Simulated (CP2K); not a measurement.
# PBE0/TZV2P-MOLOPT-PBE0-GTH (core potential) run of GeH4O2 (SMILES [OH][GeH2][OH])

Aim: the energy change on altering one bond length of GeH4O2 at PBE0/TZV2P-MOLOPT-PBE0-GTH (core potential), from 2 runs. 

The calculation is run with CP2K 2026.2.

### Step 1. The structure to begin with

GeH4O2 has 7 atoms, charge 0, and is taken as a singlet. SMILES: `[OH][GeH2][OH]`. The shape is that of a PBE0-D4/def2-TZVP optimisation. This is one conformer, not always the lowest.

Bond lengths: O1–Ge2 1.776 Å, Ge2–O3 1.773 Å, O1–H4 0.959 Å, Ge2–H5 1.543 Å, Ge2–H6 1.525 Å, O3–H7 0.959 Å. Angles: O1–Ge2–O3 110.8°, O1–Ge2–H5 108.6°, O1–Ge2–H6 106.6°, O3–Ge2–H5 109.7°, O3–Ge2–H6 104.9°, Ge2–O1–H4 113.3°, Ge2–O3–H7 113.6°, H5–Ge2–H6 116.1°.

### Step 2. A single-point energy at PBE0/TZV2P-MOLOPT-PBE0-GTH (core potential)

File molecule.xyz:

```xyz
7

O     -1.491300    -0.416000    -0.173900
Ge     0.023500     0.377000     0.305300
O      1.347400    -0.798900     0.400600
H     -1.634900    -0.418700    -1.122100
H      0.363400     1.460500    -0.739100
H     -0.172500     0.863100     1.737300
H      1.625600    -1.135200    -0.453800
```

File qs.inp:

```
&GLOBAL
  PROJECT_NAME qs
  RUN_TYPE ENERGY
  PRINT_LEVEL MEDIUM
&END GLOBAL
&FORCE_EVAL
  METHOD Quickstep
  &DFT
    BASIS_SET_FILE_NAME BASIS_MOLOPT_UZH
    BASIS_SET_FILE_NAME BASIS_ADMM_UZH
    POTENTIAL_FILE_NAME POTENTIAL_UZH
    &QS
      METHOD GPW
      EPS_DEFAULT 1.0E-10
    &END QS
    &MGRID
      CUTOFF 400
      REL_CUTOFF 50
      NGRIDS 4
    &END MGRID
    &POISSON
      PERIODIC NONE
      POISSON_SOLVER MULTIPOLE
    &END POISSON
    &SCF
      SCF_GUESS ATOMIC
      EPS_SCF 1.0E-06
      MAX_SCF 100
      ADDED_MOS 3
      &DIAGONALIZATION
        ALGORITHM STANDARD
      &END DIAGONALIZATION
      &MIXING
        METHOD DIRECT_P_MIXING
        ALPHA 0.4
      &END MIXING
    &END SCF
    &XC
      &XC_FUNCTIONAL
        &PBE
          SCALE_X 0.75
          SCALE_C 1.0
        &END PBE
      &END XC_FUNCTIONAL
      &HF
        FRACTION 0.25
        &SCREENING
          EPS_SCHWARZ 1.0E-09
        &END SCREENING
        &MEMORY
          MAX_MEMORY 1050
        &END MEMORY
      &END HF
    &END XC
    &AUXILIARY_DENSITY_MATRIX_METHOD
      ADMM_TYPE ADMMS
      EXCH_CORRECTION_FUNC PBEX
    &END AUXILIARY_DENSITY_MATRIX_METHOD
    &PRINT
      &MOMENTS
        PERIODIC F
        REFERENCE COM
        MAX_MOMENT 1
      &END MOMENTS
      &MO ON
        ENERGIES T
        OCCUPATION_NUMBERS T
        NDIGITS 6
        &EACH
          QS_SCF 0
        &END EACH
        ADD_LAST NUMERIC
      &END MO
      &HIRSHFELD OFF
      &END HIRSHFELD
    &END PRINT
  &END DFT
  &SUBSYS
    &CELL
      ABC 10.3 9.6 9.9
      PERIODIC NONE
    &END CELL
    &TOPOLOGY
      COORD_FILE_NAME molecule.xyz
      COORD_FILE_FORMAT XYZ
      &CENTER_COORDINATES
      &END CENTER_COORDINATES
    &END TOPOLOGY
    &KIND O
      BASIS_SET ORB TZV2P-MOLOPT-PBE0-GTH-q6
      BASIS_SET AUX_FIT admm-tzp-q6
      POTENTIAL GTH-PBE0-q6
    &END KIND
    &KIND Ge
      BASIS_SET ORB TZV2P-MOLOPT-PBE0-GTH-q4
      BASIS_SET AUX_FIT admm-tzp-q4
      POTENTIAL GTH-PBE0-q4
    &END KIND
    &KIND H
      BASIS_SET ORB TZV2P-MOLOPT-PBE0-GTH-q1
      BASIS_SET AUX_FIT admm-tzp-q1
      POTENTIAL GTH-PBE0-q1
    &END KIND
  &END SUBSYS
&END FORCE_EVAL
```

On the command line:

```console
$ OMP_NUM_THREADS=1 cp2k.psmp qs.inp > qs.out
```

The log of the run:

```text
CP2K| version string:                                       CP2K version 2026.2
[...]
 GLOBAL| Method name                                                        CP2K
[...]
 GLOBAL| Run type                                                         ENERGY
[...]
 DFT| Spin restricted Kohn-Sham (RKS) calculation                            RKS
 DFT| Multiplicity                                                             1
[...]
 DFT| Charge                                                                   0
[...]
 FUNCTIONAL| PBE:
 QS| Method:                                                                 GPW
[...]
 QS| Density cutoff [a.u.]:                                                200.0
[...]
 QS| Relative density cutoff [a.u.]:                                        25.0
[...]
                             - Atoms:                                          7
[...]
                             - Spherical basis functions:                    143
[...]
 Number of electrons:                                                         20
[...]
     1 P_Mix/Diag. 0.40E+00    2.5     2.73635904       -35.5755688836 -3.56E+01
[...]
    16 DIIS/Diag.  0.23E-06    1.8     0.00000010       -38.3261443341 -1.15E-12
  *** SCF run converged in    16 steps ***
[...]
  Overlap energy of the core charge distribution:               0.00000122516449
  Self energy of the core charge distribution:                -96.42777906729818
  Core Hamiltonian energy:                                     27.54076586890437
  Hartree energy:                                              40.14963051026972
  Exchange-correlation energy:                                 -7.37890025149264
  Hartree-Fock Exchange energy:                                -2.20986261964430
  Total energy:                                               -38.32614433409652
[...]
                     Mulliken Population Analysis
 #  Atom  Element  Kind  Atomic population                           Net charge
       1     O        1          6.529777                             -0.529777
       2     Ge       2          3.144460                              0.855540
       3     O        1          6.531658                             -0.531658
       4     H        3          0.873413                              0.126587
       5     H        3          1.029475                             -0.029475
       6     H        3          1.016098                             -0.016098
       7     H        3          0.875120                              0.124880
 # Total charge                             20.000000                  0.000000
[...]
  Dipole moment [Debye]
    X=  0.3464382E+00 Y=  0.1153056E+01 Z= -0.2302631E+01  Total=      2.5983966
 ENERGY| Total FORCE_EVAL ( QS ) energy [hartree]            -38.326144334096519
[...]
```

It took 31 s on 1 thread of Arm Neoverse V2, shared host; peak memory 0.91 GiB.

### Step 3. The distorted shape, same level

File molecule.xyz:

```xyz
7

O     -1.376424    -0.413840     0.584632
Ge     0.138376     0.379160     1.063832
O      1.462276    -0.796740     1.159132
H     -1.634900    -0.418700    -1.122100
H      0.478276     1.462660     0.019432
H     -0.057624     0.865260     2.495832
H      1.740476    -1.133040     0.304732
```

File job.inp:

```
&GLOBAL
   PROJECT_NAME job
   RUN_TYPE ENERGY
   PRINT_LEVEL MEDIUM
&END GLOBAL

&FORCE_EVAL
   METHOD QS
   &DFT
      BASIS_SET_FILE_NAME BASIS_MOLOPT_UZH
      BASIS_SET_FILE_NAME BASIS_ADMM_UZH
      POTENTIAL_FILE_NAME POTENTIAL_UZH
      &QS
         METHOD GPW
         EPS_DEFAULT 1.0E-10
      &END QS
      # plane-wave cutoff in Ry
      &MGRID
         CUTOFF 400
         REL_CUTOFF 50
         NGRIDS 4
      &END MGRID
      &POISSON
         PERIODIC NONE
         POISSON_SOLVER MULTIPOLE
      &END POISSON
      # SCF settings
      &SCF
         SCF_GUESS ATOMIC
         EPS_SCF 1.0E-06
         MAX_SCF 100
         ADDED_MOS 10
         &DIAGONALIZATION
            ALGORITHM STANDARD
         &END DIAGONALIZATION
         &MIXING
            METHOD DIRECT_P_MIXING
            ALPHA 0.4
         &END MIXING
      &END SCF
      # functional
      &XC
         &XC_FUNCTIONAL
            &PBE
               SCALE_X 0.75
               SCALE_C 1.0
            &END PBE
         &END XC_FUNCTIONAL
         &HF
            FRACTION 0.25
            &SCREENING
               EPS_SCHWARZ 1.0E-09
            &END SCREENING
            &MEMORY
               MAX_MEMORY 1050
            &END MEMORY
         &END HF
      &END XC
      &AUXILIARY_DENSITY_MATRIX_METHOD
         ADMM_TYPE ADMMS
         EXCH_CORRECTION_FUNC PBEX
      &END AUXILIARY_DENSITY_MATRIX_METHOD
      # extra output
      &PRINT
         &MOMENTS
            PERIODIC F
            REFERENCE COM
            MAX_MOMENT 1
         &END MOMENTS
         &MO ON
            ENERGIES T
            OCCUPATION_NUMBERS T
            NDIGITS 6
            &EACH
               QS_SCF 0
            &END EACH
            ADD_LAST NUMERIC
         &END MO
         &HIRSHFELD OFF
         &END HIRSHFELD
      &END PRINT
   &END DFT
   &SUBSYS
      &CELL
         ABC 10.4 9.6 10.6
         PERIODIC NONE
      &END CELL
      &TOPOLOGY
         COORD_FILE_NAME molecule.xyz
         COORD_FILE_FORMAT XYZ
         &CENTER_COORDINATES
         &END CENTER_COORDINATES
      &END TOPOLOGY
      &KIND O
         BASIS_SET ORB TZV2P-MOLOPT-PBE0-GTH-q6
         BASIS_SET AUX_FIT admm-tzp-q6
         POTENTIAL GTH-PBE0-q6
      &END KIND
      &KIND Ge
         BASIS_SET ORB TZV2P-MOLOPT-PBE0-GTH-q4
         BASIS_SET AUX_FIT admm-tzp-q4
         POTENTIAL GTH-PBE0-q4
      &END KIND
      &KIND H
         BASIS_SET ORB TZV2P-MOLOPT-PBE0-GTH-q1
         BASIS_SET AUX_FIT admm-tzp-q1
         POTENTIAL GTH-PBE0-q1
      &END KIND
   &END SUBSYS
&END FORCE_EVAL
```

On the command line:

```console
$ OMP_NUM_THREADS=1 cp2k.psmp -i job.inp -o job.out
```

The log of the run (excerpt; [...] marks lines left out):

```text
CP2K| version string:                                       CP2K version 2026.2
[...]
 GLOBAL| Method name                                                        CP2K
[...]
 GLOBAL| Run type                                                         ENERGY
[...]
 DFT| Spin restricted Kohn-Sham (RKS) calculation                            RKS
 DFT| Multiplicity                                                             1
[...]
 DFT| Charge                                                                   0
[...]
 FUNCTIONAL| PBE:
 QS| Method:                                                                 GPW
[...]
 QS| Density cutoff [a.u.]:                                                200.0
[...]
 QS| Relative density cutoff [a.u.]:                                        25.0
[...]
                             - Atoms:                                          7
[...]
                             - Spherical basis functions:                    143
[...]
 Number of electrons:                                                         20
[...]
     1 P_Mix/Diag. 0.40E+00    2.5     2.10776548       -35.8145048912 -3.58E+01
[...]
    19 DIIS/Diag.  0.11E-05    1.8     0.00000090       -38.1781306690 -2.15E-12
  *** SCF run converged in    19 steps ***
[...]
  Overlap energy of the core charge distribution:               0.00000118565456
  Self energy of the core charge distribution:                -96.42777906729818
  Core Hamiltonian energy:                                     27.05216206892981
  Hartree energy:                                              40.57671189356326
  Exchange-correlation energy:                                 -7.23107576579096
  Hartree-Fock Exchange energy:                                -2.14815098401045
  Total energy:                                               -38.17813066895197
[...]
                     Mulliken Population Analysis
 #  Atom  Element  Kind  Atomic population                           Net charge
       1     O        1          6.641563                             -0.641563
       2     Ge       2          3.160008                              0.839992
       3     O        1          6.531571                             -0.531571
[...]
  Dipole moment [Debye]
    X=  0.1852286E+00 Y=  0.1130859E+01 Z= -0.2727484E+01  Total=      2.9584320
 ENERGY| Total FORCE_EVAL ( QS ) energy [hartree]            -38.178130668951972
[...]
```

Run time: 36 s. Hardware: 1 thread of Arm Neoverse V2, shared host; peak memory 0.96 GiB.

### Step 4. Outcome

At PBE0/TZV2P-MOLOPT-PBE0-GTH (core potential):

```
                                                         quantity         value
                                        first shape: total energy  -38.32614 Eh
                                       first shape: dipole moment        2.60 D
                                         first shape: HOMO energy      -8.70 eV
                                         first shape: LUMO energy       0.39 eV
                                       first shape: HOMO–LUMO gap       9.08 eV
                                    distorted shape: total energy  -38.17813 Eh
                                   distorted shape: dipole moment        2.96 D
                                     distorted shape: HOMO energy      -8.46 eV
                                     distorted shape: LUMO energy      -3.76 eV
                                   distorted shape: HOMO–LUMO gap       4.70 eV
energy change with the O1–H4 bond stretched from 0.959 to 1.726 Å      4.028 eV
```

What this shows: With the O1–H4 bond stretched from 0.959 to 1.726 Å the energy rises by 4.03 eV (389 kJ/mol). A restricted reference can't describe the breaking bond well at this length.
